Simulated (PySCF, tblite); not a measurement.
# C4H13GeN: geometry, infrared bands and NMR shifts

What infrared bands and NMR shifts should C4H13GeN (`C[CH2][GeH2][N](C)C`) show?

Computed with tblite 0.8.0 and PySCF 2.14.0, with density-fitted response routines of our own, on a single molecule in the gas phase. Atoms are numbered from 0 throughout.

**1. The molecule as given**

19 atoms, charge 0, multiplicity 1; geometry from: force field or distance geometry start.

Bonds of the start (Å): C0–C1 1.53, C1–Ge2 1.93, Ge2–N3 1.88, N3–C4 1.48, N3–C5 1.46, C0–H6 1.12, C0–H7 1.11, C0–H8 1.11, C1–H9 1.10, C1–H10 1.12, Ge2–H11 1.55, Ge2–H12 1.55, C4–H13 1.12, C4–H14 1.11, C4–H15 1.11, C5–H16 1.10, C5–H17 1.11, C5–H18 1.12.

**2. Relaxing the molecule with GFN2-xTB**

What the job is given:

```
{"job": {"kind": "relax", "xc": "GFN2-xTB", "basis": "xTB"}, "charge": 0, "multiplicity": 1}
C      2.396300     0.649600     0.601300
C      1.930100    -0.480400    -0.310800
Ge     0.207300    -0.083100    -1.086200
N     -1.055400     0.294200     0.252900
C     -1.310800    -0.944600     1.026700
C     -2.298700     0.758500    -0.367200
H      2.471700     1.597600     0.016000
H      3.387300     0.415600     1.039300
H      1.667700     0.792200     1.432500
H      2.670500    -0.633600    -1.111400
H      1.855400    -1.424700     0.286000
H     -0.284800    -1.288700    -1.935500
H      0.338200     1.163800    -1.995500
H     -1.683800    -1.756800     0.357300
H     -2.058900    -0.741300     1.822100
H     -0.378800    -1.280900     1.528100
H     -2.713200     0.001100    -1.056000
H     -2.100000     1.691000    -0.928400
H     -3.049900     0.997800     0.421400
```

Run with:

```
OMP_NUM_THREADS=1 python probes_run.py task.json out
```

This one command runs all jobs of the session in turn.

**Question.** This job is followed by: GFN2-xTB harmonic vibrations, gas phase; GIAO PBE0/pcSseg-1 NMR shielding, non-relativistic, gas phase. Predict these results of the whole session: strongest single infrared mode (GFN2-xTB); zero-point energy (GFN2-xTB); 13C shifts against TMS (PBE0/pcSseg-1, means over atoms taken as alike); 1H shifts against TMS (PBE0/pcSseg-1, means over atoms taken as alike); 73Ge shifts against GeMe4 (PBE0/pcSseg-1); 15N shifts against NH3 (PBE0/pcSseg-1).

The runs gave:

| quantity | value |
| --- | --- |
| strongest single infrared mode (GFN2-xTB) | 1776 cm⁻¹, 506 km/mol |
| zero-point energy (GFN2-xTB) | 99.5 kcal/mol |
| 13C shifts against TMS (PBE0/pcSseg-1, means over atoms taken as alike) | 43.9, 11.5, 9.9 ppm |
| 1H shifts against TMS (PBE0/pcSseg-1, means over atoms taken as alike) | 4.56, 2.59, 1.25, 1.03 ppm |
| 73Ge shifts against GeMe4 (PBE0/pcSseg-1) | -42 ppm |
| 15N shifts against NH3 (PBE0/pcSseg-1) | 14.9 ppm |

What this shows: The optimisation took 114 steps and gained 0.285 eV; among the close pairs (by a distance rule), C1–Ge2 changed most, from 1.931 to 1.983 Å. All 51 modes are real, so the xTB geometry is a minimum. The strongest single mode, at 1776 cm⁻¹, moves mainly H11. GFN2-xTB is a fitted tight-binding method: band positions and strengths are rough. Its intensities can rank the bands wrongly. C4, C5 (mean) (methyl carbon bonded to N) lies farthest downfield among carbon, at 43.9 ppm; deshielded by the electronegative neighbour. At PBE0/pcSseg-1: The widest tensor belongs to Ge2: span 303 ppm, with a paramagnetic part of -1385 ppm. Spin-orbit coupling is left out, which matters for shieldings and couplings at and beside the heavy atoms.

Wall-clock times with 19 atoms in the input: PBE0/pcSseg-1 NMR shielding in PySCF, 33 s, on one thread of Arm Neoverse V2. The hosts were shared with other jobs.
